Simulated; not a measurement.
# ZrMo2C2: from a guess to a relaxed structure, part 3 of 3

Where does this trial cell of ZrMo2C2 go when cell and atoms are let free?

DFT PBE, scalar-relativistic, plane waves, PAW.

### 6 Relaxation on the finer mesh

The end of the coarse run is made exact in the group found at a tolerance of 0.06 Å and reduced to its primitive cell.

input.yaml reads:

```yaml
crystal:
  lattice:
    - [-2.5286550993, 2.5286550993, 3.9555634565]
    - [2.5286550993, -2.5286550993, 3.9555634565]
    - [2.5286550993, 2.5286550993, -3.9555634565]
  atoms:
    - { symbol: Zr, position: [0.0, 0.0, 0.0] }
    - { symbol: Mo, position: [0.5, 0.0, 0.5] }
    - { symbol: Mo, position: [0.0, 0.5, 0.5] }
    - { symbol: C, position: [0.75, 0.25, 0.5] }
    - { symbol: C, position: [0.25, 0.75, 0.5] }
basis:
  ecutwfc: 420
kpoints:
  mp_grid: { grid: [10, 10, 10] }
hamiltonian:
  xc: pbe
scf:
  occupations: { method: gaussian, width: 0.1 }
output:
  forces: true
  stress: true
  eigenvalues: true
  write_density: true
  write_potential: true
  elf: true
  volumetric_format: npy
relax:
  adjacent_minimum: "off"
  f_tol: 0.01
  max_steps: 80
  cell: { stress_tol: 0.05 }
```

The run is started by

```console
> dft run input.yaml --threads 1 --pin off --max-ram 2560MiB --backend cpu --events-out ev --progress --plain --runs-dir out
```

Standard output:

```text
Warning: RAYON_NUM_THREADS=1 ignored (pool sized by the plan → 1); use --threads N
Engine: dft, x86_64-unknown-linux-gnu
Pseudopotentials: kind: paw
Pseudopotential: Zr, paw, valence charge 12, recommended cutoff 420 eV (normal), Zr.paw
Pseudopotential: Mo, paw, valence charge 14, recommended cutoff 420 eV (normal), Mo.paw
Pseudopotential: C, paw, valence charge 4, recommended cutoff 420 eV (normal), C.paw
Functional definition: PBE
  parameter kappa = 0.804
  parameter beta = 0.06672455060314922
  exchange = pbe_x(kappa = kappa, mu = beta*pi^2/3)
  correlation = pbe_c(beta = beta)
Crystal: 5 atoms, lattice volume = 101.169 Å³
Basis set: ecut = 420 eV, 1969 PW (Γ), exchange–correlation on 72×72×72 points (8 copies of the dense FFT grid, shifted against one another)
Bands: 29, of which v1, the nominal top of the filled ones, is band 24 counted from 1 (23 counted from 0)
Symmetry: 16 space group operations
Space group: I4/mmm (ITA 139), of the structure as read, at distance tolerance 4.7e-5 Å
k-points: 102 of 1000
Non-local potential: Zr, projectors of the file, l = 0: 3, l = 1: 2, l = 2: 2, l = 3: 2
Non-local potential: Mo, projectors of the file, l = 0: 3, l = 1: 2, l = 2: 2, l = 3: 1
Non-local potential: C, projectors of the file, l = 0: 2, l = 1: 2, l = 2: 1
PAW form: soft (Blöchl's): semilocal exchange-correlation on the pseudo side does not see the compensation charge
PAW one-centre angular grid: Zr, 590 points (default); XC on 64 Gauss nodes
PAW one-centre angular grid: Mo, 590 points (default); XC on 64 Gauss nodes
PAW one-centre angular grid: C, 110 points (default); XC on 64 Gauss nodes
Initial density: superposition of atomic densities (neutral atoms: chi_scale 0, normalization atom), corrected by the library's trained network
Initial wavefunctions: pseudopotential atomic-orbital guess
Functional: x = pbe(κ = 0.804, μ = 0.2195149727645171), c = pbe(β = 0.06672455060314922)
SCF iter   1: F=—  HF=-14588.001394 eV  |F-HF|=—  |Δ(HF+E_count)|=         —  Δρ=2.23e-2  dr2=8.26e-1  ethr=1.77e-3  ⟨swp⟩=4.8  Hψ=11256  notcnv=0
preconditioner: auto → LDOS  [metal: Δε(μ)=0.007 eV  Ē_g=4.483 eV  σ=0.100 eV  W_gap=0.04  n_scr=22 (ndim 8)  ℏωp=18.1 eV  f_vac=0.026  D(μ)=5.83/eV (n_scr^D=60)  β→1.0]
SCF iter   2: F=—  HF=-14587.901219 eV  |F-HF|=—  |Δ(HF+E_count)|=   1.00e-1  Δρ=1.05e-2  dr2=9.38e-2  ethr=1.72e-3  ⟨swp⟩=2.0  Hψ=5404  notcnv=0  defer=31
SCF iter   3: F=—  HF=-14587.889763 eV  |F-HF|=—  |Δ(HF+E_count)|=   1.15e-2  Δρ=1.44e-3  dr2=2.13e-3  ethr=1.95e-4  ⟨swp⟩=2.0  Hψ=4187  notcnv=0  defer=36
SCF iter   4: F=—  HF=-14587.889692 eV  |F-HF|=—  |Δ(HF+E_count)|=   7.07e-5  Δρ=3.77e-4  dr2=1.91e-4  ethr=4.43e-6  ⟨swp⟩=2.1  Hψ=4435  notcnv=0  defer=36
SCF iter   5: F=—  HF=-14587.889671 eV  |F-HF|=—  |Δ(HF+E_count)|=   2.17e-5  Δρ=9.77e-5  dr2=1.02e-5  ethr=3.97e-7  ⟨swp⟩=2.0  Hψ=3897  notcnv=0  defer=36
SCF iter   6: F=—  HF=-14587.889674 eV  |F-HF|=—  |Δ(HF+E_count)|=   3.79e-6  Δρ=3.14e-5  dr2=1.36e-6  ethr=2.13e-8  ⟨swp⟩=2.7  Hψ=5152  notcnv=0  defer=30
SCF iter   7: F=-14587.889674 eV  HF=-14587.889674 eV  |F-HF|=2.53e-10  |Δ(HF+E_count)|=   3.01e-8  Δρ=6.88e-6  dr2=3.20e-8  ethr=2.08e-10  ⟨swp⟩=8.5  Hψ=20257  notcnv=0
SCF 1 converged in 7 iterations: F = -14587.889674 eV  dr2 = 3.20e-8
relax step   1: F+E_penalty+E_count = -14587.88967447 eV  Δ(F+E_penalty+E_count) = +0.000e0 eV  max|allowed force component| = 7.633e-18 eV/Å  Δτ_max = 0.0000 Å  P = +0.576 GPa  Ω = 101.169 Å³  (7 SCF iters, dr2 threshold 1.00e-7 eV, accepted)
Crystal: 5 atoms, lattice volume = 102.521 Å³
Basis set: ecut = 420 eV, 1973 PW (Γ), exchange–correlation on 72×72×72 points (8 copies of the dense FFT grid, shifted against one another)
Initial density: handed on by an earlier stage of this run
Initial wavefunctions: those handed on with the density
iter 1 solved again at ethr=1.33e-5 eV; its pass at ethr=3.10e-3 eV (dr2=6.40e-3 eV) is discarded
SCF iter   1: F=—  HF=-14587.892581 eV  |F-HF|=—  |Δ(HF+E_count)|=         —  Δρ=1.48e-3  dr2=6.27e-3  ethr=1.33e-5  ⟨swp⟩=1.0  Hψ=16273  notcnv=0
preconditioner: auto → LDOS  [metal: Δε(μ)=0.016 eV  Ē_g=4.480 eV  σ=0.100 eV  W_gap=0.09  n_scr=22 (ndim 8)  ℏωp=18.0 eV  f_vac=0.023  D(μ)=5.49/eV (n_scr^D=58)  β→1.0]
SCF iter   2: F=—  HF=-14587.891472 eV  |F-HF|=—  |Δ(HF+E_count)|=   1.11e-3  Δρ=5.98e-4  dr2=3.86e-4  ethr=1.31e-5  ⟨swp⟩=2.0  Hψ=3859  notcnv=0
SCF iter   3: F=—  HF=-14587.891474 eV  |F-HF|=—  |Δ(HF+E_count)|=   2.69e-6  Δρ=1.53e-4  dr2=3.86e-5  ethr=8.05e-7  ⟨swp⟩=2.0  Hψ=4111  notcnv=0
SCF iter   4: F=—  HF=-14587.891472 eV  |F-HF|=—  |Δ(HF+E_count)|=   2.25e-6  Δρ=4.05e-5  dr2=3.93e-6  ethr=8.04e-8  ⟨swp⟩=2.2  Hψ=3817  notcnv=0
SCF iter   5: F=-14587.891472 eV  HF=-14587.891472 eV  |F-HF|=5.98e-8  |Δ(HF+E_count)|=   5.74e-7  Δρ=9.72e-6  dr2=1.03e-7  ethr=1.04e-9  ⟨swp⟩=10.6  Hψ=22285  notcnv=0
SCF 2 converged in 5 iterations: F = -14587.891472 eV  dr2 = 1.03e-7
relax step   2: F+E_penalty+E_count = -14587.89147160 eV  Δ(F+E_penalty+E_count) = -1.797e-3 eV  max|allowed force component| = 4.857e-18 eV/Å  Δτ_max = 0.0000 Å  P = -0.335 GPa  Ω = 102.521 Å³  energy of the carried Pulay correction = -9.274e-4 eV  (5 SCF iters, dr2 threshold 5.00e-7 eV, accepted)
Crystal: 5 atoms, lattice volume = 102.131 Å³
iter 1 solved again at ethr=6.77e-7 eV; its pass at ethr=3.10e-3 eV (dr2=3.25e-4 eV) is discarded
SCF iter   1: F=—  HF=-14587.892215 eV  |F-HF|=—  |Δ(HF+E_count)|=         —  Δρ=3.62e-4  dr2=3.22e-4  ethr=6.77e-7  ⟨swp⟩=2.0  Hψ=15152  notcnv=0
preconditioner: auto → LDOS  [metal: Δε(μ)=0.021 eV  Ē_g=4.484 eV  σ=0.100 eV  W_gap=0.12  n_scr=22 (ndim 8)  ℏωp=18.0 eV  f_vac=0.021  D(μ)=5.45/eV (n_scr^D=58)  β→1.0]
SCF iter   2: F=—  HF=-14587.892155 eV  |F-HF|=—  |Δ(HF+E_count)|=   6.08e-5  Δρ=1.14e-4  dr2=6.40e-6  ethr=6.70e-7  ⟨swp⟩=2.0  Hψ=3834  notcnv=0
SCF iter   3: F=—  HF=-14587.892157 eV  |F-HF|=—  |Δ(HF+E_count)|=   2.16e-6  Δρ=4.34e-5  dr2=2.46e-6  ethr=6.86e-10  ⟨swp⟩=10.9  Hψ=23983  notcnv=0
SCF iter   4: F=-14587.892156 eV  HF=-14587.892156 eV  |F-HF|=2.09e-7  |Δ(HF+E_count)|=   4.67e-7  Δρ=1.10e-5  dr2=2.58e-7  ethr=6.86e-10  ⟨swp⟩=6.4  Hψ=20059  notcnv=0
SCF 3 converged in 4 iterations: F = -14587.892156 eV  dr2 = 2.58e-7
relax step   3: F+E_penalty+E_count = -14587.89215600 eV  Δ(F+E_penalty+E_count) = -6.844e-4 eV  max|allowed force component| = 9.021e-18 eV/Å  Δτ_max = 0.0000 Å  P = -0.013 GPa  Ω = 102.131 Å³  energy of the carried Pulay correction = -6.537e-4 eV  (4 SCF iters, dr2 threshold 3.29e-7 eV, accepted)
Initial wavefunctions: pseudopotential atomic-orbital guess (no wavefunctions were taken with the density)
iter 1 solved again at ethr=1.68e-7 eV; its pass at ethr=3.10e-3 eV (dr2=8.07e-5 eV) is discarded
SCF iter   1: F=—  HF=-14587.892819 eV  |F-HF|=—  |Δ(HF+E_count)|=         —  Δρ=5.38e-5  dr2=4.26e-7  ethr=1.68e-7  ⟨swp⟩=3.2  Hψ=19314  notcnv=0
preconditioner: auto → LDOS  [metal: Δε(μ)=0.022 eV  Ē_g=4.485 eV  σ=0.100 eV  W_gap=0.12  n_scr=22 (ndim 8)  ℏωp=18.0 eV  f_vac=0.022  D(μ)=5.46/eV (n_scr^D=58)  β→1.0]
SCF iter   2: F=—  HF=-14587.892853 eV  |F-HF|=—  |Δ(HF+E_count)|=   3.44e-5  Δρ=5.10e-6  dr2=1.39e-8  ethr=8.88e-10  ⟨swp⟩=2.0  Hψ=4508  notcnv=0
SCF iter   3: F=—  HF=-14587.892853 eV  |F-HF|=—  |Δ(HF+E_count)|=   4.43e-9  Δρ=1.36e-6  dr2=2.34e-9  ethr=2.89e-11  ⟨swp⟩=2.5  Hψ=5393  notcnv=0
SCF iter   4: F=—  HF=-14587.892853 eV  |F-HF|=—  |Δ(HF+E_count)|=   2.00e-9  Δρ=5.18e-7  dr2=1.75e-10  ethr=4.88e-12  ⟨swp⟩=2.3  Hψ=4098  notcnv=0
SCF iter   5: F=-14587.892853 eV  HF=-14587.892853 eV  |F-HF|=2.11e-10  |Δ(HF+E_count)|=   1.66e-9  Δρ=1.83e-7  dr2=1.92e-11  ethr=1.00e-12  ⟨swp⟩=6.7  Hψ=14906  notcnv=0
SCF 4 converged in 5 iterations: F = -14587.892853 eV  dr2 = 1.92e-11
relax step   4: F+E_penalty+E_count = -14587.89285294 eV  Δ(F+E_penalty+E_count) = -6.969e-4 eV  max|allowed force component| = 4.857e-18 eV/Å  Δτ_max = 0.0000 Å  P = -0.006 GPa  Ω = 102.131 Å³  stress off target by 2.56e-2 GPa  SCF on the basis re-selected at this cell (its energy is not comparable with the rows above)  (5 SCF iters)
basis re-selected at this cell: Δ(F+E_penalty+E_count) = -6.969e-4 eV, ΔP = +0.008 GPa vs the last step (what re-selecting the basis moved, of the pressure what is left beyond the Pulay correction that the steps carried, after the strain that the cell walked since its last selection, with what the two solves' SCF thresholds leave and, on support functions, any second-order correction that the steps lacked; it is no measure of the basis error at this ecutwfc). This SCF's stress stands 2.56e-2 GPa from its target on what of the cell is left free (relax.cell.stress_tol is 5.00e-2 GPa) and its largest allowed force component is 4.86e-18 eV/Å (relax.f_tol is 1.00e-2 eV/Å): within both
SCF converged after 5 iterations
Free energy (F): -14587.892853 eV
Harris-Foulkes:  -14587.892853 eV  (|F-HF|=2.11e-10)
Internal energy: -14587.865553 eV  (E = F + TS)
E sigma→0 (E₀):  -14587.879203 eV
Entropy (-TS):   -0.027300 eV (-5.460 meV/atom)
Fermi energy:    9.040920 eV
--- Per-component energies (eV) ---
  E_band       = -554.995655
  E_kinetic    = 1379.645597
  E_local      = -4106.154553  (includes V_loc(G=0)·N_el)
  E_nonlocal   = 427.632936
  E_hartree    = 1441.407212
  E_xc         = -616.849401
  E_vxc        = -757.301414  (∫ρ·V_xc dr)
  E_paw        = -9554.968401  (= ΣΔE_a)
  E_vpaw       = -381.632828  (= ΣTr[D̂ρ^β])
  E_aug_tail   = 0.000157  (compensation charges beyond the density's cutoff)
  E_ewald      = -3558.579100
  E_smearing   = -0.027300  (= −TS)
  E_closure    = 0.000000  (closes the sum)
  Σ components = -14587.892853   (vs F -14587.892853, Δ=0.00e0)
--- Forces (eV/Å), atoms counted from 1 ---
  atom   1  Zr    -0.00000000     0.00000000     0.00000000
  atom   2  Mo     0.00000000     0.00000000    -0.00000000
  atom   3  Mo     0.00000000     0.00000000    -0.00000000
  atom   4  C      0.00000000     0.00000000     0.00000000
  atom   5  C      0.00000000     0.00000000     0.00000000
  max |Σ_I F_I| component: 1.04e-17 eV/Å
--- Stress (GPa, compression-positive) ---
        0.004395      -0.000000       0.000000
       -0.000000       0.004395       0.000000
       -0.000000       0.000000      -0.025582
  P = ⅓ Tr σ = -0.0056 GPa (-0.056 kbar)
--- Band table (eV; the first three rows and the last of 102) ---
  k-point 0: bands = ["-51.2623", "-51.2525", "-39.7530", "-25.6227", "-25.6227", "-25.4967", "-25.4907", "-25.3582", "-25.3582", "-17.9650", "-17.6156", "-17.6156", "-1.2799", "1.5356", "4.6880", "5.0662", "5.0662", "5.8765", "6.0571", "6.3695", "8.0447", "9.2403", "9.2403", "9.4825", "9.5911", "9.5911", "10.6809", "11.3162", "12.2905"]
  k-point 1: bands = ["-51.2617", "-51.2528", "-39.7552", "-25.6097", "-25.6095", "-25.4973", "-25.4899", "-25.3621", "-25.3560", "-17.9664", "-17.6416", "-17.6414", "-1.2448", "1.4829", "4.6807", "5.0929", "5.2240", "6.0184", "6.1665", "6.5340", "8.0768", "9.1738", "9.2727", "9.4308", "9.4672", "9.6081", "10.3500", "11.4810", "11.9585"]
  k-point 2: bands = ["-51.2603", "-51.2538", "-39.7608", "-25.5754", "-25.5748", "-25.4989", "-25.4877", "-25.3724", "-25.3501", "-17.9700", "-17.7099", "-17.7092", "-1.1509", "1.3577", "4.6609", "5.1655", "5.6510", "6.3716", "6.4729", "7.0129", "8.1479", "9.0237", "9.2603", "9.3619", "9.4024", "9.5819", "9.6733", "11.6751", "11.7556"]
  k-point 101: bands = ["-51.2622", "-51.2524", "-39.7530", "-25.6242", "-25.6242", "-25.5129", "-25.4764", "-25.3573", "-25.3573", "-17.9670", "-17.6161", "-17.6161", "-0.6089", "0.7318", "4.4684", "6.0340", "6.1977", "6.3270", "6.3270", "6.3420", "7.7083", "7.7083", "8.0666", "8.2765", "8.2765", "10.0741", "10.6526", "11.1087", "11.6567"]
--- Relaxed structure (3 steps of the walk, 3 accepted, 1 SCFs on fresh bases) ---
  F+E_penalty+E_count = -14587.89285294 eV   max|allowed force component| = 4.857e-18 eV/Å   (the final SCF, on the basis selected at the relaxed cell)
  cell:  # Å, volume = 102.1312 Å³
    - [-2.5417464698490835, 2.5417464698490835, 3.9521570473995236]
    - [2.5417464698490835, -2.5417464698490835, 3.9521570473995236]
    - [2.5417464698490835, 2.5417464698490835, -3.9521570473995236]
  atoms:
    - { symbol: Zr, position: [-6.620805727674057e-34, -1.0219931865225697e-34, -6.0590704257417236e-34] }
    - { symbol: Mo, position: [0.5, 4.90203804275784e-35, 0.5] }
    - { symbol: Mo, position: [4.359219331139924e-34, 0.5, 0.5] }
    - { symbol: C, position: [0.75, 0.24999999999999997, 0.5] }
    - { symbol: C, position: [0.24999999999999997, 0.75, 0.5] }
```

It took 66 s on 1 thread of Intel Xeon at 2.70GHz, shared host; peak memory 0.58 GiB.

The steps of the relaxation:

```csv
step,energy from step 1 (eV/cell),largest force component (eV/Å),pressure (GPa),volume (Å³)
1,0.0000,0.0000,0.58,101.17
2,-0.0018,0.0000,-0.33,102.52
3,-0.0025,0.0000,-0.01,102.13
4,-0.0032,0.0000,-0.01,102.13
```

Step 1 is the start. Step 4 repeats the geometry before it on a plane-wave basis chosen anew for that cell, so its energy need not be comparable with the rows above.

Lengths and angles in the start's conventional setting:

|  | before | after | change |
| --- | --- | --- | --- |
| a (Å) | 5.057 | 5.083 | +0.5 % |
| b (Å) | 5.057 | 5.083 | +0.5 % |
| c (Å) | 7.911 | 7.904 | -0.1 % |
| volume (Å³/atom) | 20.23 | 20.43 | +1.0 % |
| shortest distance (Å) | 1.978 | 1.976 | -0.1 % |
| space group (0.01 Å) | I4/mmm | I4/mmm | same |

The run keeps the 16 symmetry operations of the start, so it could not have lowered the symmetry.

The maps below are laid out on this run's own conventional cell (a, b, c = 5.083, 5.083, 7.904 Å).

Density in a lattice plane of the grid's cell (edges 5.08 and 7.90 Å, at 0.000 of the third edge), which holds Zr and Mo and C.

Ten even steps from '0' (0.02 e/Å³) to '9' (6.40 e/Å³):
```
6530013797310035
2100001222100001
0000000111000000
0000001222100000
0000001222100000
0000001222100000
0000000111000000
0000000222000000
0000003797300000
0000015999510000
0000003797300000
0000000222000000
0000000111000000
0000001222100000
0000001222100000
0000001222100000
0000000111000000
2100001222100001
6530013797310035
4641015999510146
```
Columns run along the first of these edges and rows up along the second, over one cell in 16 and 20 even steps from the bottom left corner. Atoms in the plane (fractional): Zr at (0.00, 0.00), Mo at (0.50, 0.50), Mo at (0.50, 0.00), C at (0.50, 0.75), C at (0.50, 0.25).

ELF in the same plane.

Ten even steps from ' ' (0.00) to '@' (0.83):
```
%%@@%%==--==##%%%%%%##==--==%%@@
@@%%==..------==++==------..==%%
..    ..==++**######**++==..    
      ::++%%@@@@%%@@@@%%++::    
      ..++%%%%==  ==%%%%++..    
      ..==%%@@@@%%@@@@%%==..    
    ....--++**######**++--....  
............--==++==--..........
::::::....--##@@%%@@##--....::::
----::....==%%##--##%%==....::--
::::::....--##@@%%@@##--....::::
............--==++==--..........
    ....--++**######**++--....  
      ..==%%@@@@%%@@@@%%==..    
      ..++%%%%==  ==%%%%++..    
      ::++%%@@@@%%@@@@%%++::    
..    ..==++**######**++==..    
@@%%==..------==++==------..==%%
%%@@%%==--==##%%%%%%##==--==%%@@
  ++@@++--++%%**--**%%++--++@@++
```
Columns run along the first of these edges and rows up along the second, over one cell in 16 and 20 even steps from the bottom left corner. Atoms in the plane (fractional): Zr at (0.00, 0.00), Mo at (0.50, 0.50), Mo at (0.50, 0.00), C at (0.50, 0.75), C at (0.50, 0.25).

Both are smooth fields of the valence electrons: close to the nuclei they are not physical.

Outside the cores ELF peaks at 0.85 on the C–Mo line, 0.7 Å from C; 0.85 in the shell around C, 0.6 Å from C; 0.51 between the atoms, 1.8 Å from Mo.

### 7 Summary of results

What follows sums up all 3 parts. Changes of volume or cell count from the first structure of part 1.

| quantity | value |
| --- | --- |
| symmetry at the end (tolerance 0.05 Å) | space group I4/mmm (No. 139) |
| conventional cell | a = 5.083 Å, b = 5.083 Å, c = 7.904 Å, α = 90.00°, β = 90.00°, γ = 90.00° |
| volume | 20.43 Å³/atom |
| energy over the elements | +1.98 eV/atom |
| gap on the mesh | none (metal) |

The space group I4/mmm (No. 139) is kept, and the volume per atom grows by 7.1 % from the first guess. With a positive formation energy it can't be a ground state. No finished test with a distortion of lower symmetry is shown, so the end may be a saddle point. Other magnetic orders were not searched.
